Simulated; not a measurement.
# Er3Se: one candidate of a structure search, part 2 of 3

The task: take a trial cell of Er3Se to zero force and stress.

DFT PBE, scalar-relativistic, plane waves, PAW; 4f electrons in the core of a trivalent norm-conserving potential. The steps go on from the part before.

## (3) Relaxation on the finer mesh

input.yaml reads:

```yaml
crystal:
  lattice:
    - [6.13057414, 0.0, 0.0]
    - [0.0, 6.13057414, 0.0]
    - [0.0, 0.0, 6.13057414]
  atoms:
    - { symbol: Er, position: [0.25, 0.0, 0.5] }
    - { symbol: Er, position: [0.5, 0.75, 0.0] }
    - { symbol: Er, position: [0.75, 0.0, 0.5] }
    - { symbol: Er, position: [0.5, 0.25, 0.0] }
    - { symbol: Er, position: [0.0, 0.5, 0.75] }
    - { symbol: Er, position: [0.0, 0.5, 0.25] }
    - { symbol: Se, position: [0.0, 0.0, 0.0] }
    - { symbol: Se, position: [0.5, 0.5, 0.5] }
basis:
  ecutwfc: 770
kpoints:
  mp_grid: { grid: [6, 6, 6] }
hamiltonian:
  xc: pbe
  pseudopotentials:
    kind: paw
    paw: { Er: "pseudopotentials/pbe/nc/lanthanide_3plus/Er.nc.paw" }
scf:
  occupations: { method: gaussian, width: 0.1 }
output:
  forces: true
  stress: true
  eigenvalues: true
relax:
  adjacent_minimum: "off"
  f_tol: 0.01
  max_steps: 80
  cell: { stress_tol: 0.05 }
```

Started as:

```bash
dft run input.yaml --threads 1 --pin off --max-ram 2560MiB --backend cpu --events-out ev --progress --plain --runs-dir out
```

Output:

```text
Warning: RAYON_NUM_THREADS=1 ignored (pool sized by the plan → 1); use --threads N
Er: read from a norm-conserving record beside PAW files; such a site has no one-centre terms, and under a hybrid no exact exchange with its core (scaled_semilocal), whatever hamiltonian.pseudopotentials.frozen_core_exchange says
Engine: dft, aarch64-unknown-linux-gnu
Pseudopotentials: kind: paw
Pseudopotential: Er, nc, valence charge 11, recommended cutoff 761.918815 eV (normal), <dir>
Pseudopotential: Se, paw, valence charge 16, recommended cutoff 420 eV (normal), Se.paw
Functional definition: PBE
  parameter kappa = 0.804
  parameter beta = 0.06672455060314922
  exchange = pbe_x(kappa = kappa, mu = beta*pi^2/3)
  correlation = pbe_c(beta = beta)
Crystal: 8 atoms, lattice volume = 230.411 Å³
Basis set: ecut = 770 eV, 11075 PW (Γ), exchange–correlation on 120×120×120 points (8 copies of the dense FFT grid, shifted against one another)
Bands: 59, of which v1, the nominal top of the filled ones, is band 49 counted from 1 (48 counted from 0)
Symmetry: 48 space group operations
Space group: Pm-3n (ITA 223), of the structure as read, at distance tolerance 6.1e-5 Å
k-points: 20 of 216
Non-local potential: Er, projectors of the file, l = 0: 2, l = 1: 2, l = 2: 2, l = 3: 1
Non-local potential: Se, projectors of the file, l = 0: 2, l = 1: 2, l = 2: 3, l = 3: 1
PAW form: soft (Blöchl's): semilocal exchange-correlation on the pseudo side does not see the compensation charge
PAW one-centre angular grid: Se, 590 points (default); XC on 64 Gauss nodes
Initial density: superposition of atomic densities (chi_scale 0.1, normalization cell, long waves kept (reshape's long-wave potential 0.00 eV rms))
Initial wavefunctions: pseudopotential atomic-orbital guess
Functional: x = pbe(κ = 0.804, μ = 0.2195149727645171), c = pbe(β = 0.06672455060314922)
SCF iter   1: F=—  HF=-18324.121436 eV  |F-HF|=—  |Δ(HF+E_count)|=         —  Δρ=8.45e-2  dr2=5.23e1  ethr=3.10e-3  ⟨swp⟩=7.7  Hψ=5313  notcnv=0
preconditioner: auto → Kerker (q_TF=auto, 2.366 Å⁻¹)  [metal: Δε(μ)=0.054 eV  Ē_g=3.870 eV  σ=0.100 eV  W_gap=0.30  n_scr=56 (ndim 8)  ℏωp=13.4 eV  f_vac=0.000  D(μ)=8.19/eV (n_scr^D=80)]
SCF iter   2: F=—  HF=-18314.157498 eV  |F-HF|=—  |Δ(HF+E_count)|=    9.96e0  Δρ=3.54e-2  dr2=9.22e0  ethr=3.10e-3  ⟨swp⟩=4.5  Hψ=3106  notcnv=0  defer=57
SCF iter   3: F=—  HF=-18311.606866 eV  |F-HF|=—  |Δ(HF+E_count)|=    2.55e0  Δρ=1.38e-2  dr2=8.06e-1  ethr=3.10e-3  ⟨swp⟩=3.9  Hψ=2503  notcnv=0  defer=55
SCF iter   4: F=—  HF=-18311.389193 eV  |F-HF|=—  |Δ(HF+E_count)|=   2.18e-1  Δρ=6.30e-3  dr2=9.81e-2  ethr=8.22e-4  ⟨swp⟩=3.2  Hψ=1745  notcnv=0  defer=55
SCF iter   5: F=—  HF=-18311.365676 eV  |F-HF|=—  |Δ(HF+E_count)|=   2.35e-2  Δρ=1.06e-3  dr2=3.19e-3  ethr=1.00e-4  ⟨swp⟩=2.6  Hψ=2315  notcnv=0  defer=51
SCF iter   6: F=—  HF=-18311.364535 eV  |F-HF|=—  |Δ(HF+E_count)|=   1.14e-3  Δρ=2.67e-4  dr2=1.94e-4  ethr=3.26e-6  ⟨swp⟩=2.0  Hψ=1994  notcnv=0  defer=51
SCF iter   7: F=—  HF=-18311.364298 eV  |F-HF|=—  |Δ(HF+E_count)|=   2.38e-4  Δρ=6.16e-5  dr2=8.14e-6  ethr=1.97e-7  ⟨swp⟩=2.0  Hψ=1979  notcnv=0  defer=51
SCF iter   8: F=—  HF=-18311.364139 eV  |F-HF|=—  |Δ(HF+E_count)|=   1.58e-4  Δρ=1.30e-5  dr2=6.39e-7  ethr=8.31e-9  ⟨swp⟩=2.0  Hψ=2117  notcnv=0  defer=51
SCF iter   9: F=-18311.364139 eV  HF=-18311.364139 eV  |F-HF|=9.10e-9  |Δ(HF+E_count)|=   4.91e-8  Δρ=2.98e-6  dr2=1.96e-8  ethr=1.02e-10  ⟨swp⟩=17.4  Hψ=6857  notcnv=0
SCF 1 converged in 9 iterations: F = -18311.364139 eV  dr2 = 1.96e-8
relax step   1: F+E_penalty+E_count = -18311.36413930 eV  Δ(F+E_penalty+E_count) = +0.000e0 eV  max|allowed force component| = 7.879e-18 eV/Å  Δτ_max = 0.0000 Å  P = -3.540 GPa  Ω = 230.411 Å³  (9 SCF iters, dr2 threshold 1.00e-7 eV, accepted)
Crystal: 8 atoms, lattice volume = 208.373 Å³
Basis set: ecut = 770 eV, 10059 PW (Γ), exchange–correlation on 120×120×120 points (8 copies of the dense FFT grid, shifted against one another)
Initial density: handed on by an earlier stage of this run
Initial wavefunctions: those handed on with the density
iter 1 solved again at ethr=8.09e-4 eV; its pass at ethr=3.10e-3 eV (dr2=7.93e-1 eV) is discarded
SCF iter   1: F=—  HF=-18311.790062 eV  |F-HF|=—  |Δ(HF+E_count)|=         —  Δρ=1.12e-2  dr2=7.90e-1  ethr=8.09e-4  ⟨swp⟩=1.1  Hψ=6746  notcnv=0
preconditioner: auto → Kerker (q_TF=auto, 2.406 Å⁻¹)  [metal: Δε(μ)=0.026 eV  Ē_g=5.054 eV  σ=0.100 eV  W_gap=0.14  n_scr=56 (ndim 8)  ℏωp=14.1 eV  f_vac=0.000  D(μ)=7.00/eV (n_scr^D=56)]
SCF iter   2: F=—  HF=-18311.637230 eV  |F-HF|=—  |Δ(HF+E_count)|=   1.53e-1  Δρ=4.90e-3  dr2=1.81e-1  ethr=8.06e-4  ⟨swp⟩=3.0  Hψ=1698  notcnv=0
SCF iter   3: F=—  HF=-18311.588034 eV  |F-HF|=—  |Δ(HF+E_count)|=   4.92e-2  Δρ=1.69e-3  dr2=1.30e-2  ethr=1.84e-4  ⟨swp⟩=2.3  Hψ=1819  notcnv=0  defer=3
SCF iter   4: F=—  HF=-18311.584470 eV  |F-HF|=—  |Δ(HF+E_count)|=   3.56e-3  Δρ=9.97e-4  dr2=1.79e-3  ethr=1.33e-5  ⟨swp⟩=2.0  Hψ=2196  notcnv=0  defer=6
SCF iter   5: F=—  HF=-18311.584224 eV  |F-HF|=—  |Δ(HF+E_count)|=   2.46e-4  Δρ=1.52e-4  dr2=4.47e-5  ethr=1.83e-6  ⟨swp⟩=2.0  Hψ=1357  notcnv=0  defer=6
SCF iter   6: F=—  HF=-18311.584080 eV  |F-HF|=—  |Δ(HF+E_count)|=   1.44e-4  Δρ=2.33e-5  dr2=1.07e-6  ethr=4.56e-8  ⟨swp⟩=2.1  Hψ=2003  notcnv=0  defer=6
SCF iter   7: F=-18311.584080 eV  HF=-18311.584080 eV  |F-HF|=3.42e-9  |Δ(HF+E_count)|=   5.49e-7  Δρ=5.46e-6  dr2=7.23e-8  ethr=8.16e-10  ⟨swp⟩=11.8  Hψ=6033  notcnv=0
the search or the solves at the SCF's close seem to have found levels that the self-consistency loop had missed (the run counts 1). By its estimate they hold under 1e-12 electrons; where the run keeps them, the occupations were computed again with them
SCF 2 converged in 7 iterations: F = -18311.584080 eV  dr2 = 7.23e-8
relax step   2: F+E_penalty+E_count = -18311.58407988 eV  Δ(F+E_penalty+E_count) = -2.199e-1 eV  max|allowed force component| = 2.046e-17 eV/Å  Δτ_max = 0.0000 Å  P = +0.688 GPa  Ω = 208.373 Å³  energy of the carried Pulay correction = +7.457e-4 eV  (7 SCF iters, dr2 threshold 8.00e-7 eV, accepted)
Crystal: 8 atoms, lattice volume = 211.666 Å³
Basis set: ecut = 770 eV, 10251 PW (Γ), exchange–correlation on 120×120×120 points (8 copies of the dense FFT grid, shifted against one another)
iter 1 solved again at ethr=2.16e-5 eV; its pass at ethr=3.10e-3 eV (dr2=2.12e-2 eV) is discarded
SCF iter   1: F=—  HF=-18311.595743 eV  |F-HF|=—  |Δ(HF+E_count)|=         —  Δρ=1.81e-3  dr2=2.07e-2  ethr=2.16e-5  ⟨swp⟩=2.0  Hψ=5862  notcnv=0
preconditioner: auto → Kerker (q_TF=auto, 2.400 Å⁻¹)  [metal: Δε(μ)=0.031 eV  Ē_g=5.232 eV  σ=0.100 eV  W_gap=0.17  n_scr=56 (ndim 8)  ℏωp=14.0 eV  f_vac=0.000  D(μ)=6.43/eV (n_scr^D=32)]
SCF iter   2: F=—  HF=-18311.591721 eV  |F-HF|=—  |Δ(HF+E_count)|=   4.02e-3  Δρ=7.97e-4  dr2=4.89e-3  ethr=2.11e-5  ⟨swp⟩=2.0  Hψ=1340  notcnv=0
SCF iter   3: F=—  HF=-18311.590367 eV  |F-HF|=—  |Δ(HF+E_count)|=   1.35e-3  Δρ=2.76e-4  dr2=3.61e-4  ethr=4.99e-6  ⟨swp⟩=2.0  Hψ=1986  notcnv=0
SCF iter   4: F=—  HF=-18311.590125 eV  |F-HF|=—  |Δ(HF+E_count)|=   2.42e-4  Δρ=1.67e-4  dr2=4.96e-5  ethr=3.68e-7  ⟨swp⟩=2.0  Hψ=2030  notcnv=0
SCF iter   5: F=—  HF=-18311.590119 eV  |F-HF|=—  |Δ(HF+E_count)|=   5.67e-6  Δρ=2.63e-5  dr2=1.51e-6  ethr=5.06e-8  ⟨swp⟩=2.0  Hψ=1280  notcnv=0
SCF iter   6: F=-18311.590119 eV  HF=-18311.590119 eV  |F-HF|=2.31e-8  |Δ(HF+E_count)|=   1.04e-7  Δρ=3.69e-6  dr2=4.54e-8  ethr=8.16e-10  ⟨swp⟩=9.3  Hψ=5767  notcnv=0
SCF 3 converged in 6 iterations: F = -18311.590119 eV  dr2 = 4.54e-8
relax step   3: F+E_penalty+E_count = -18311.59011916 eV  Δ(F+E_penalty+E_count) = -6.039e-3 eV  max|allowed force component| = 2.429e-17 eV/Å  Δτ_max = 0.0000 Å  P = -0.080 GPa  Ω = 211.666 Å³  energy of the carried Pulay correction = +6.295e-4 eV  (6 SCF iters, dr2 threshold 8.00e-7 eV, accepted)
Crystal: 8 atoms, lattice volume = 211.319 Å³
iter 1 solved again at ethr=2.65e-7 eV; its pass at ethr=3.10e-3 eV (dr2=2.59e-4 eV) is discarded
SCF iter   1: F=—  HF=-18311.590421 eV  |F-HF|=—  |Δ(HF+E_count)|=         —  Δρ=1.90e-4  dr2=2.29e-4  ethr=2.65e-7  ⟨swp⟩=2.0  Hψ=5393  notcnv=0
preconditioner: auto → Kerker (q_TF=auto, 2.400 Å⁻¹)  [metal: Δε(μ)=0.020 eV  Ē_g=5.202 eV  σ=0.100 eV  W_gap=0.11  n_scr=56 (ndim 8)  ℏωp=14.0 eV  f_vac=0.000  D(μ)=6.53/eV (n_scr^D=56)]
SCF iter   2: F=—  HF=-18311.590375 eV  |F-HF|=—  |Δ(HF+E_count)|=   4.61e-5  Δρ=8.27e-5  dr2=5.26e-5  ethr=2.33e-7  ⟨swp⟩=2.0  Hψ=1348  notcnv=0
SCF iter   3: F=—  HF=-18311.590367 eV  |F-HF|=—  |Δ(HF+E_count)|=   7.81e-6  Δρ=3.04e-5  dr2=4.86e-6  ethr=5.37e-8  ⟨swp⟩=2.0  Hψ=1993  notcnv=0
SCF iter   4: F=—  HF=-18311.590219 eV  |F-HF|=—  |Δ(HF+E_count)|=   1.48e-4  Δρ=1.88e-5  dr2=6.20e-7  ethr=4.96e-9  ⟨swp⟩=2.0  Hψ=2030  notcnv=0
SCF iter   5: F=—  HF=-18311.590219 eV  |F-HF|=—  |Δ(HF+E_count)|=   6.90e-8  Δρ=3.14e-6  dr2=2.10e-8  ethr=6.33e-10  ⟨swp⟩=2.4  Hψ=1652  notcnv=0
SCF iter   6: F=-18311.590219 eV  HF=-18311.590219 eV  |F-HF|=1.39e-9  |Δ(HF+E_count)|=   7.83e-9  Δρ=3.96e-7  dr2=3.34e-10  ethr=1.63e-11  ⟨swp⟩=6.2  Hψ=4805  notcnv=0
SCF 4 converged in 6 iterations: F = -18311.590219 eV  dr2 = 3.34e-10
relax step   4: F+E_penalty+E_count = -18311.59021923 eV  Δ(F+E_penalty+E_count) = -1.001e-4 eV  max|allowed force component| = 3.325e-17 eV/Å  Δτ_max = 0.0000 Å  P = -0.001 GPa  Ω = 211.319 Å³  energy of the carried Pulay correction = +6.417e-4 eV  (6 SCF iters, dr2 threshold 1.59e-8 eV, accepted)
Basis set: ecut = 770 eV, 10251 PW (Γ), exchange–correlation on 108×108×108 points (8 copies of the dense FFT grid, shifted against one another)
Initial wavefunctions: pseudopotential atomic-orbital guess (no wavefunctions were taken with the density)
iter 1 solved again at ethr=1.29e-7 eV; its pass at ethr=3.10e-3 eV (dr2=1.27e-4 eV) is discarded
SCF iter   1: F=—  HF=-18311.589638 eV  |F-HF|=—  |Δ(HF+E_count)|=         —  Δρ=2.26e-5  dr2=5.38e-8  ethr=1.29e-7  ⟨swp⟩=4.3  Hψ=8723  notcnv=0
eigensolver tolerance schedule: the retry pair's looser diagonalisation over-reported the residual by 2353.55 of it (diagonalisation noise at 0.11 of the residual, at the tolerance the schedule requests for it); recorded, not acted on — ethr = c·dr2/N_el stays at c = 1.0e-1
preconditioner: auto → Kerker (q_TF=auto, 2.400 Å⁻¹)  [metal: Δε(μ)=0.022 eV  Ē_g=5.206 eV  σ=0.100 eV  W_gap=0.12  n_scr=56 (ndim 8)  ℏωp=14.0 eV  f_vac=0.000  D(μ)=6.52/eV (n_scr^D=56)]
SCF iter   2: F=—  HF=-18311.589944 eV  |F-HF|=—  |Δ(HF+E_count)|=   3.06e-4  Δρ=1.18e-5  dr2=1.52e-8  ethr=5.49e-11  ⟨swp⟩=3.1  Hψ=2430  notcnv=0
SCF iter   3: F=—  HF=-18311.589944 eV  |F-HF|=—  |Δ(HF+E_count)|=   1.79e-7  Δρ=5.04e-7  dr2=2.20e-10  ethr=1.55e-11  ⟨swp⟩=2.0  Hψ=2165  notcnv=0
SCF iter   4: F=-18311.589944 eV  HF=-18311.589944 eV  |F-HF|=1.46e-11  |Δ(HF+E_count)|=  1.93e-10  Δρ=1.44e-7  dr2=4.73e-11  ethr=1.00e-12  ⟨swp⟩=8.4  Hψ=4897  notcnv=0
SCF 5 converged in 4 iterations: F = -18311.589944 eV  dr2 = 4.73e-11
relax step   5: F+E_penalty+E_count = -18311.58994410 eV  Δ(F+E_penalty+E_count) = +2.751e-4 eV  max|allowed force component| = 8.225e-17 eV/Å  Δτ_max = 0.0000 Å  P = -0.006 GPa  Ω = 211.319 Å³  stress off target by 5.65e-3 GPa  SCF on the basis re-selected at this cell (its energy is not comparable with the rows above)  (4 SCF iters)
basis re-selected at this cell: Δ(F+E_penalty+E_count) = +2.751e-4 eV, ΔP = -0.004 GPa vs the last step (what re-selecting the basis moved, of the pressure what is left beyond the Pulay correction that the steps carried, after the strain that the cell walked since its last selection, with what the two solves' SCF thresholds leave and, on support functions, any second-order correction that the steps lacked; it is no measure of the basis error at this ecutwfc). The dense FFT grid was sized anew with the basis: this SCF ran on 54×54×54 points, the steps before it on 60×60×60, so part of this shift can come from that change (see relax.cell in the input reference). This SCF's stress stands 5.65e-3 GPa from its target on what of the cell is left free (relax.cell.stress_tol is 5.00e-2 GPa) and its largest allowed force component is 8.23e-17 eV/Å (relax.f_tol is 1.00e-2 eV/Å): within both
SCF converged after 4 iterations
Free energy (F): -18311.589944 eV
Harris-Foulkes:  -18311.589944 eV  (|F-HF|=1.46e-11)
Internal energy: -18311.557345 eV  (E = F + TS)
E sigma→0 (E₀):  -18311.573644 eV
Entropy (-TS):   -0.032599 eV (-4.075 meV/atom)
Fermi energy:    11.516690 eV
--- Per-component energies (eV) ---
  E_band       = -1473.287721
  E_kinetic    = 2062.365635
  E_local      = -8173.689150  (includes V_loc(G=0)·N_el)
  E_nonlocal   = -1224.477886
  E_hartree    = 3436.389014
  E_xc         = -2091.454834
  E_vxc        = -1444.504039  (∫ρ·V_xc dr)
  E_paw        = -3824.557188  (= ΣΔE_a)
  E_vpaw       = 434.239585  (= ΣTr[D̂ρ^β])
  E_aug_tail   = -0.000028  (compensation charges beyond the density's cutoff)
  E_ewald      = -8496.132908
  E_smearing   = -0.032599  (= −TS)
  E_closure    = 0.000000  (closes the sum)
  Σ components = -18311.589944   (vs F -18311.589944, Δ=0.00e0)
--- Forces (eV/Å), atoms counted from 1 ---
  atom   1  Er    -0.00000000    -0.00000000     0.00000000
  atom   2  Er     0.00000000     0.00000000     0.00000000
  atom   3  Er     0.00000000     0.00000000    -0.00000000
  atom   4  Er    -0.00000000    -0.00000000    -0.00000000
  atom   5  Er    -0.00000000     0.00000000    -0.00000000
  atom   6  Er     0.00000000    -0.00000000     0.00000000
  atom   7  Se    -0.00000000    -0.00000000     0.00000000
  atom   8  Se    -0.00000000     0.00000000     0.00000000
  max |Σ_I F_I| component: 3.59e-17 eV/Å
--- Stress (GPa, compression-positive) ---
       -0.005649      -0.000000      -0.000000
       -0.000000      -0.005649      -0.000000
       -0.000000      -0.000000      -0.005649
  P = ⅓ Tr σ = -0.0056 GPa (-0.056 kbar)
--- Band table (eV; the first three rows and the last of 20) ---
  k-point 0: bands = ["-39.5759", "-39.5505", "-39.5505", "-39.4528", "-39.4528", "-39.4528", "-37.0910", "-37.0910", "-37.0910", "-37.0910", "-37.0893", "-37.0893", "-37.0893", "-37.0893", "-37.0893", "-37.0893", "-14.0763", "-14.0763", "-13.9691", "-13.5715", "-13.5715", "-13.5715", "-13.3083", "-13.3083", "-13.3083", "-13.2975", "-13.2975", "-13.2975", "-13.2281", "-13.2281", "-13.2281", "-12.7448", "-12.7448", "-12.7448", "-2.2225", "-2.0392", "7.0742", "7.0742", "7.0742", "7.3694", "7.3694", "7.3694", "7.8335", "9.4276", "9.4276", "10.5329", "10.5329", "10.5329", "11.5249", "11.6141", "11.8372", "11.8372", "11.8372", "12.6267", "12.6267", "13.6320", "14.6649", "14.6649", "14.6649"]
  k-point 1: bands = ["-39.5727", "-39.5518", "-39.5455", "-39.4598", "-39.4528", "-39.4528", "-37.0910", "-37.0910", "-37.0910", "-37.0910", "-37.0893", "-37.0893", "-37.0893", "-37.0893", "-37.0893", "-37.0893", "-14.0735", "-14.0428", "-13.9315", "-13.5689", "-13.5689", "-13.5505", "-13.3340", "-13.3340", "-13.3148", "-13.3030", "-13.2682", "-13.2682", "-13.2345", "-13.2345", "-13.2335", "-12.8404", "-12.7450", "-12.7450", "-2.1976", "-2.0407", "6.8532", "6.9540", "7.1053", "7.1053", "7.3899", "7.3899", "8.5341", "9.4265", "9.7245", "10.5816", "10.5816", "10.6763", "11.6074", "11.6447", "11.7250", "11.7250", "11.8408", "12.4632", "12.5185", "13.3919", "13.9383", "14.5222", "14.5222"]
  k-point 2: bands = ["-39.5664", "-39.5552", "-39.5295", "-39.4791", "-39.4528", "-39.4528", "-37.0910", "-37.0910", "-37.0910", "-37.0910", "-37.0893", "-37.0893", "-37.0893", "-37.0893", "-37.0893", "-37.0893", "-14.0654", "-14.0380", "-13.7336", "-13.5641", "-13.5641", "-13.4964", "-13.3622", "-13.3508", "-13.3508", "-13.2884", "-13.2541", "-13.2541", "-13.2483", "-13.2371", "-13.2371", "-13.0937", "-12.7453", "-12.7453", "-2.1399", "-2.0515", "6.4641", "6.6577", "7.1491", "7.1491", "7.4591", "7.4591", "9.4714", "9.6593", "10.2901", "10.6828", "10.6828", "10.8606", "11.4655", "11.4655", "11.7197", "11.8364", "11.8703", "11.9387", "12.0052", "13.1965", "13.7272", "14.3775", "14.3775"]
  k-point 19: bands = ["-39.5062", "-39.5062", "-39.5062", "-39.5062", "-39.5062", "-39.5062", "-37.0910", "-37.0910", "-37.0910", "-37.0910", "-37.0893", "-37.0893", "-37.0893", "-37.0893", "-37.0893", "-37.0893", "-13.5231", "-13.5231", "-13.4790", "-13.4790", "-13.4790", "-13.4790", "-13.4790", "-13.4790", "-13.2985", "-13.2985", "-13.2985", "-13.2985", "-13.2985", "-13.2985", "-13.2709", "-13.2709", "-13.2709", "-13.2709", "-2.0035", "-2.0035", "6.9765", "6.9765", "6.9765", "6.9765", "6.9765", "6.9765", "10.6188", "10.6188", "10.6188", "10.6188", "10.6188", "10.6188", "12.5484", "12.5484", "12.5484", "12.5484", "12.5484", "12.5484", "12.6528", "12.6528", "12.6528", "12.6528", "13.4909"]
--- Relaxed structure (4 steps of the walk, 4 accepted, 1 SCFs on fresh bases) ---
  F+E_penalty+E_count = -18311.58994410 eV   max|allowed force component| = 8.225e-17 eV/Å   (the final SCF, on the basis selected at the relaxed cell)
  cell:  # Å, volume = 211.3189 Å³
    - [5.956339588482822, -2.214819436045321e-33, 1.0271626370065257e-33]
    - [-2.1506217712324133e-33, 5.956339588482822, 0.0]
    - [1.0913603018194337e-33, 0.0, 5.956339588482822]
  atoms:
    - { symbol: Er, position: [0.25, 3.5664188093962787e-36, 0.5] }
    - { symbol: Er, position: [0.5, 0.75, -3.579201672512419e-36] }
    - { symbol: Er, position: [0.75, -8.413424845765083e-35, 0.5] }
    - { symbol: Er, position: [0.5, 0.25, -3.067887147867754e-37] }
    - { symbol: Er, position: [8.025592778822127e-35, 0.5, 0.75] }
    - { symbol: Er, position: [6.945696502772668e-35, 0.5, 0.25] }
    - { symbol: Se, position: [-1.1248919542181876e-34, 2.1891931372659867e-35, -1.5359888320324707e-35] }
    - { symbol: Se, position: [0.5, 0.5, 0.5] }
```

It took 4.7 min on 1 thread of Arm Neoverse V1, shared host; peak memory 0.88 GiB.

Step by step:

| step | E - E(step 1) (eV/cell) | largest force component (eV/Å) | pressure (GPa) | volume (Å³) |
| --- | --- | --- | --- | --- |
| 1 | 0.0000 | 0.0000 | -3.54 | 230.41 |
| 2 | -0.2199 | 0.0000 | 0.69 | 208.37 |
| 3 | -0.2260 | 0.0000 | -0.08 | 211.67 |
| 4 | -0.2261 | 0.0000 | 0.00 | 211.32 |
| 5 | -0.2258 | 0.0000 | -0.01 | 211.32 |

Step 1 is the start. Step 5 repeats the geometry before it on a plane-wave basis chosen anew for that cell, so its energy need not be comparable with the rows above.

|  | before | after | change |
| --- | --- | --- | --- |
| a (Å) | 6.131 | 5.956 | -2.8 % |
| b (Å) | 6.131 | 5.956 | -2.8 % |
| c (Å) | 6.131 | 5.956 | -2.8 % |
| volume (Å³/atom) | 28.80 | 26.41 | -8.3 % |
| shortest distance (Å) | 3.065 | 2.978 | -2.8 % |
| space group (0.01 Å) | Pm-3n | Pm-3n | same |

Forces and stress were held to the start's 48 operations: a distortion of lower symmetry was not tested.

[end of part 2 of 3]
